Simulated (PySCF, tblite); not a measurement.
# C2H4B3ClF3 radical: geometry, infrared bands and EPR parameters

Wanted: the infrared bands and EPR parameters of C2H4B3ClF3 radical (`FB(Cl)B[CH]CB(F)F`), by calculation.

Computed with tblite 0.8.0 and PySCF 2.14.0, with density-fitted response routines of our own, on a single molecule in the gas phase. Atoms are numbered from 0 throughout.

## 1. The starting structure

13 atoms, charge 0, multiplicity 2; geometry from: force field or distance geometry start.

Bonds of the start (Å): F0–B1 1.44, B1–Cl2 1.86, B1–B3 1.66, B3–C4 1.59, C4–C5 1.52, C5–B6 1.59, B6–F7 1.44, B6–F8 1.44, B3–H9 1.18, C4–H10 1.12, C5–H11 1.12, C5–H12 1.12.

## 2. Optimising the geometry with GFN2-xTB

What the job is given:

```
{"job": {"kind": "relax", "xc": "GFN2-xTB", "basis": "xTB"}, "charge": 0, "multiplicity": 2}
F      2.134600     1.549300     0.378700
B      2.417600     0.295400    -0.268900
Cl     4.179200    -0.279900    -0.397700
B      1.196500    -0.631200    -0.895400
C     -0.323800    -0.161800    -0.812700
C     -0.875400    -0.189500     0.602100
B     -2.426400     0.137300     0.590300
F     -3.335600    -0.727200    -0.109500
F     -2.929100     1.276700     1.314500
H      1.459200    -1.639100    -1.452800
H     -0.415400     0.855000    -1.262200
H     -0.732500    -1.199900     1.052400
H     -0.353100     0.565200     1.243400
```

Run with:

```sh
> OMP_NUM_THREADS=1 python probes_run.py task.json out
```

The driver reads the jobs from task.json and runs them one after another.

Output:

```text
step      E/eV     max force
  0    -783.30537    3.555
  1    -784.01685    2.229
  2    -784.33290    2.798
  3    -784.49070    1.187
  4    -784.59989    0.792
  5    -784.66871    0.871
  6    -784.71304    0.688
  7    -784.76141    0.567
  8    -784.78928    0.512
  9    -784.81444    0.466
 10    -784.83436    0.363
 11    -784.85098    0.317
 12    -784.86559    0.417
 13    -784.88353    0.486
 14    -784.91014    0.445
 15    -784.94232    0.491
 16    -784.97144    0.471
 17    -784.99755    0.540
 18    -785.02464    0.488
 19    -785.05313    0.448
 20    -785.07941    0.383
 21    -785.09862    0.317
 22    -785.11503    0.439
 23    -785.13149    0.461
 24    -785.14787    0.396
 25    -785.16200    0.295
 26    -785.17461    0.404
 27    -785.18958    0.539
 28    -785.20766    0.548
 29    -785.23143    0.386
 30    -785.25108    0.394
 31    -785.26461    0.322
 32    -785.28760    0.431
 33    -785.30235    0.327
 34    -785.31146    0.383
 35    -785.31907    0.238
 36    -785.32379    0.190
 37    -785.32861    0.203
 38    -785.33190    0.231
 39    -785.33952    0.248
 40    -785.34622    0.277
 41    -785.35249    0.195
 42    -785.35577    0.118
 43    -785.35755    0.114
 44    -785.35932    0.135
 45    -785.36136    0.143
 46    -785.36326    0.096
 47    -785.36472    0.095
 48    -785.36586    0.114
 49    -785.36727    0.140
 50    -785.36978    0.153
 51    -785.37492    0.187
 52    -785.37990    0.195
 53    -785.38518    0.188
 54    -785.38987    0.199
 55    -785.39444    0.280
 56    -785.39958    0.272
 57    -785.40440    0.188
 58    -785.40828    0.154
 59    -785.41186    0.190
 60    -785.41672    0.203
 61    -785.42346    0.175
 62    -785.42733    0.168
 63    -785.42872    0.084
 64    -785.42945    0.071
 65    -785.43011    0.068
 66    -785.43103    0.103
 67    -785.43220    0.093
 68    -785.43320    0.077
 69    -785.43401    0.068
 70    -785.43458    0.056
 71    -785.43502    0.046
 72    -785.43538    0.049
 73    -785.43579    0.043
 74    -785.43635    0.049
 75    -785.43700    0.073
 76    -785.43763    0.091
 77    -785.43832    0.096
 78    -785.43932    0.090
 79    -785.44095    0.097
 80    -785.44323    0.102
 81    -785.44545    0.092
 82    -785.44648    0.102
 83    -785.44705    0.052
 84    -785.44735    0.038
 85    -785.44762    0.035
 86    -785.44790    0.032
 87    -785.44815    0.033
 88    -785.44837    0.034
 89    -785.44854    0.040
 90    -785.44876    0.039
 91    -785.44902    0.047
 92    -785.44935    0.053
 93    -785.44964    0.036
 94    -785.44982    0.023
 95    -785.44991    0.025
 96    -785.44998    0.021
 97    -785.45007    0.021
 98    -785.45016    0.021
 99    -785.45025    0.020
100    -785.45034    0.029
101    -785.45045    0.029
102    -785.45055    0.023
103    -785.45063    0.021
104    -785.45068    0.017
105    -785.45072    0.010
106    -785.45074    0.008
```

Relaxation path: (not every step is listed)

| step | energy from step 0 (eV) | largest force (eV/Å) |
| --- | --- | --- |
| 0 | 0.0000 | 3.5546 |
| 1 | -0.7115 | 2.2293 |
| 2 | -1.0275 | 2.7981 |
| 3 | -1.1853 | 1.1872 |
| 4 | -1.2945 | 0.7924 |
| 5 | -1.3633 | 0.8711 |
| 6 | -1.4077 | 0.6884 |
| 7 | -1.4560 | 0.5667 |
| 8 | -1.4839 | 0.5120 |
| 17 | -1.6922 | 0.5401 |
| 26 | -1.8692 | 0.4041 |
| 35 | -2.0137 | 0.2378 |
| 44 | -2.0539 | 0.1349 |
| 53 | -2.0798 | 0.1881 |
| 62 | -2.1220 | 0.1679 |
| 71 | -2.1296 | 0.0459 |
| 80 | -2.1379 | 0.1022 |
| 89 | -2.1432 | 0.0401 |
| 98 | -2.1448 | 0.0206 |
| 101 | -2.1451 | 0.0289 |
| 102 | -2.1452 | 0.0232 |
| 103 | -2.1453 | 0.0210 |
| 104 | -2.1453 | 0.0166 |
| 105 | -2.1454 | 0.0102 |
| 106 | -2.1454 | 0.0083 |

Close pairs (by a distance rule), those that changed most:

| bond | before (Å) | after (Å) | change (Å) |
| --- | --- | --- | --- |
| B1–Cl2 | 1.858 | 1.724 | -0.133 |
| B6–F8 | 1.441 | 1.318 | -0.122 |
| B6–F7 | 1.437 | 1.316 | -0.120 |
| F0–B1 | 1.439 | 1.332 | -0.108 |
| B3–C4 | 1.593 | 1.495 | -0.098 |
| C5–H12 | 1.120 | 1.087 | -0.033 |
| C4–H10 | 1.115 | 1.083 | -0.032 |
| C5–H11 | 1.115 | 1.086 | -0.030 |

The end geometry stands in the next job.

## 3. Vibrational analysis with GFN2-xTB

What the job is given:

```
{"job": {"kind": "ir", "xc": "GFN2-xTB", "basis": "xTB"}, "charge": 0, "multiplicity": 2}
F      2.523637     1.606020    -1.371827
B      2.419183     0.349361    -0.943612
Cl     3.938277    -0.420367    -0.672129
B      0.915709    -0.341518    -0.668012
C      0.007966     0.312346     0.323957
C     -1.003024    -0.402060     1.152292
B     -2.175812    -0.066740     0.134955
F     -2.497935    -0.861333    -0.863804
F     -2.835309     1.073937     0.175268
H      0.593198    -1.350191    -1.172417
H      0.055745     1.375007     0.528250
H     -0.801229    -1.466491     1.225204
H     -1.144793     0.042372     2.134149
```

Output:

```text
mode    cm-1     km/mol
  1      13.0      0.78
  2      36.3      1.23
  3      49.1      0.65
  4      64.6      3.20
  5      89.1      3.99
  6     185.9      0.85
  7     251.3     20.02
  8     268.6      3.59
  9     314.1      5.37
 10     365.3     27.78
 11     422.0      6.24
 12     428.6     49.66
 13     456.4     84.00
 14     590.9     83.49
 15     684.9     51.37
 16     736.8      6.22
 17     759.5     28.09
 18     834.3    258.91
 19     860.8     10.36
 20     947.2     17.98
 21    1015.2      4.87
 22    1077.3     68.64
 23    1124.8    226.25
 24    1157.7    232.10
 25    1178.6     73.30
 26    1234.8    463.51
 27    1293.9    346.05
 28    1308.2     64.52
 29    1436.8     13.09
 30    2606.6     51.02
 31    3015.1      6.14
 32    3037.6      0.76
 33    3050.4     25.65
```

The strongest bands and the atoms that carry them (share of the mass-weighted mode):

| cm⁻¹ | km/mol | atoms |
| --- | --- | --- |
| 456 | 84.0 | B6 67 % |
| 591 | 83.5 | B3 37 %, B1 22 %, H9 14 %, Cl2 10 % |
| 834 | 258.9 | B1 65 % |
| 1125 | 226.2 | H11 34 %, C5 24 %, H12 21 %, H10 12 % |
| 1158 | 232.1 | B1 66 %, F0 28 % |
| 1179 | 73.3 | H10 29 %, H11 17 %, B3 16 %, C4 15 % |
| 1235 | 463.5 | B6 60 %, F8 11 % |
| 1294 | 346.1 | B6 57 %, F7 12 % |

## 4. EPR parameters: B3LYP/pcH-1

Same as in step 3 but for these lines:

```diff
@@ -1,2 +1,2 @@
-{"job": {"kind": "ir", "xc": "GFN2-xTB", "basis": "xTB"}, "charge": 0, "multiplicity": 2}
+{"job": {"kind": "epr", "basis": "pcH-1"}, "charge": 0, "multiplicity": 2}
 F      2.523637     1.606020    -1.371827
```

With the program's defaults for keys left out, this is: UKS B3LYP, pcH-1 on B C Cl F H, non-relativistic, mean-field spin-orbit, GIAO.

Output:

```text
UKS, coarse grid
  cycle   1  E = -912.98783541  |g| = 5.98e-01
  cycle   2  E = -912.86048517  |g| = 9.24e-01
  cycle   3  E = -913.10221012  |g| = 7.98e-02
  cycle   4  E = -913.10456528  |g| = 4.05e-02
  cycle   5  E = -913.10515274  |g| = 1.06e-02
  cycle   6  E = -913.10519989  |g| = 3.62e-03
  cycle   7  E = -913.10520872  |g| = 1.19e-03
  cycle   8  E = -913.10521032  |g| = 7.34e-04
UKS, final grid
  cycle   1  E = -913.10526843  |g| = 1.05e-03
  cycle   2  E = -913.10526782  |g| = 1.56e-03
  cycle   3  E = -913.10526899  |g| = 1.10e-04
  cycle   4  E = -913.10526899  |g| = 4.11e-05
  cycle   5  E = -913.10526900  |g| = 1.95e-05
E = -913.10526900 Eh   <S^2> = 0.7552 (exact 0.7500)
g shifts (ppm)      1          2          3
  rmc          -138       -138       -138
  gc             -2         37         15
  oz_so         471       1006       1929
  total         331        906       1806
hyperfine (MHz)  atom isotope    a_iso     a_fc   dipolar eigenvalues
    0   19F      45.51      45.26    -35.16    -27.40     62.56
    1   11B      17.74      17.73     -3.83     -1.99      5.82
    2  35Cl      -2.04      -2.07     -2.80     -0.05      2.84
    3   11B      -9.34      -9.30    -16.71     -8.68     25.38
    4   13C      35.89      35.90    -50.96    -50.60    101.56
    5   13C     -13.56     -13.58     -8.39     -5.57     13.96
    6   11B      63.88      63.88     -6.72     -5.34     12.06
    7   19F      10.37      10.11    -36.39    -31.12     67.51
    8   19F      10.79      10.55    -34.53    -29.72     64.25
    9    1H      38.13      38.13     -7.59     -4.37     11.96
   10    1H     -25.09     -25.10    -24.04     -2.49     26.54
   11    1H      27.57      27.56     -4.46     -3.35      7.80
   12    1H      35.28      35.27     -4.47     -3.73      8.20
```

It took 91 s on 1 thread of Arm Neoverse V1, shared host; peak memory 1 GiB.

Principal g values 2.00265, 2.00322, 2.00413; g(iso) = 2.00333, against 2.00232 for a free electron.

Mean a(iso) over the nuclei that a row names, and the largest dipolar term of the row (other rows stand at the frozen geometry):

| nuclei | isotope | a(iso) (MHz) | a(iso) (G, at g = 2.0023) | largest dipolar term (MHz) |
| --- | --- | --- | --- | --- |
| B6 | 11B | 63.9 | 22.8 | 12.1 |
| F0 | 19F | 45.5 | 16.2 | 62.6 |
| H9 | 1H | 38.1 | 13.6 | 12.0 |
| C4 | 13C | 35.9 | 12.8 | 101.6 |
| H11, H12 | 1H | 31.4 | 11.2 | 8.2 |
| H10 | 1H | -25.1 | -9.0 | 26.5 |
| B1 | 11B | 17.7 | 6.3 | 5.8 |
| C5 | 13C | -13.6 | -4.8 | 14.0 |
| F7, F8 | 19F | 10.6 | 3.8 | 67.5 |
| B3 | 11B | -9.3 | -3.3 | 25.4 |
| Cl2 | 35Cl | -2.0 | -0.7 | 2.8 |

Mulliken spin populations:

F0 0.01; B1 0.01; Cl2 0.00; B3 0.21; C4 0.68; C5 0.00; B6 0.07; F7 0.01; F8 0.01; H9 0.01; H10 -0.02; H11 0.01; H12 0.01

In first order the couplings over 0.8 MHz of 11B, 19F, 1H, 35Cl give 18054 distinct lines over 168.3 G, if the averaged nuclei exchange fast; the same motion can average rows kept apart here too.

The fields below are evaluated on a grid from the run's orbitals.

ELF in a plane through or near 5 of the atoms.

Ten even steps from ' ' (0.00) to '@' (1.00):
```
                                                        
                                                        
                                                        
              ......                  ..                
          ..--****==..    ....    ..====--..            
          --**%%%%**::    ::::    --**##**::            
          ==%%**####::    --==..  ++%%**%%++..          
          ::######++..  ..==++::  ==%%--%%**::          
      ..    ::****--==::==****--..--**%%**==..          
    ..----....::  ++@@--++%%##--::  ##..::..            
    ::++**++++==::@@@@  ..##++..::..==::..              
    ::++####**====%%##..--++..    --==++::              
    ..==**##++--..--++@@@@@@..    ::====..              
      ::++**++::    **@@@@@@::    ..::::                
      ..::==--..    ##@@@@@@::                          
        ..::..      ++@@@@@@::                          
                    ::##%%**                            
                      ....                              
                                                        
                                                        
```
The map spans 13.0 Å across and 8.1 Å up, centred on the molecule. Atoms in the plane (x, y in Å): F0 (-2.9, 1.4), B3 (-1.0, -0.4), B6 (2.1, 0.1), F8 (2.7, 1.2), H9 (-0.8, -1.5).

log10 of the density (e/Å³) in the same plane.

Values, 10 rows by 14 columns:
```
-4.0 -4.0 -4.0 -4.0 -4.0 -4.0 -4.0 -4.0 -4.0 -4.0 -4.0 -4.0 -4.0 -4.0
-4.0 -4.0 -4.0 -2.9 -2.6 -3.4 -3.6 -3.4 -3.7 -3.1 -3.2 -4.0 -4.0 -4.0
-4.0 -4.0 -2.8 -1.0 -0.6 -1.7 -2.4 -2.1 -2.3 -1.0 -1.1 -2.4 -4.0 -4.0
-4.0 -3.7 -2.2  0.0  0.9 -1.0 -1.6 -1.3 -1.5  0.3  0.3 -1.5 -4.0 -4.0
-4.0 -2.6 -1.8 -0.6  0.1 -0.6 -0.7 -0.6 -0.9  0.2 -0.1 -1.7 -4.0 -4.0
-3.7 -2.0 -1.1 -0.6 -0.3 -0.1 -0.1 -0.7 -0.7  0.6 -1.0 -2.5 -4.0 -4.0
-3.8 -2.0 -1.1 -0.8 -1.1 -0.6  0.1 -1.2 -1.2 -0.4 -1.3 -2.9 -4.0 -4.0
-4.0 -2.7 -1.9 -1.7 -2.1 -1.3 -0.6 -1.7 -2.2 -1.7 -2.4 -3.8 -4.0 -4.0
-4.0 -3.7 -2.9 -2.7 -2.9 -2.3 -1.9 -2.5 -3.1 -3.2 -3.9 -4.0 -4.0 -4.0
-4.0 -4.0 -4.0 -4.0 -4.0 -3.5 -3.3 -3.6 -4.0 -4.0 -4.0 -4.0 -4.0 -4.0
```
The map spans 13.0 Å across and 8.1 Å up, centred on the molecule. Atoms in the plane (x, y in Å): F0 (-2.9, 1.4), B3 (-1.0, -0.4), B6 (2.1, 0.1), F8 (2.7, 1.2), H9 (-0.8, -1.5).

On the surface of density 0.002 e/bohr³ the electrostatic potential runs from -0.73 V near F0 to 1.60 V near B6.

The spin density lies nearest to C4 45 %; B3 19 %; B6 8 %; H10 7 %.

## 5. Summary of results

```
                                                                  quantity                  value
                                 strongest single infrared mode (GFN2-xTB)  1235 cm⁻¹, 464 km/mol
                                              zero-point energy (GFN2-xTB)          44.2 kcal/mol
                                                            g(iso) (B3LYP)                2.00333
                                                                      ⟨S²⟩     0.755 (exact 0.75)
                                        largest a(iso) (averaged by class)    11B on B6, 63.9 MHz
potential on the surface of density 0.002 e/bohr³, 1st and 99th percentile     -0.73 V and 1.60 V
```

In words: Over 106 steps the energy fell by 2.145 eV; of the close pairs, B1–Cl2 changed most, 1.858 to 1.724 Å. No mode is imaginary among the 33: a minimum at this level. The strongest single mode, at 1235 cm⁻¹, moves mainly B6. Unscaled tight-binding wavenumbers are off by several per cent, some by more. Its intensities can rank the bands wrongly. C4 carries the largest spin population, 0.68 e. The isotropic g lies 1.0 ppt above the free-electron value. These values are for one conformer; the search (at its own cheap level) found 2 more, at 0.47, 0.98 kcal/mol, and measured spectra average over such forms.
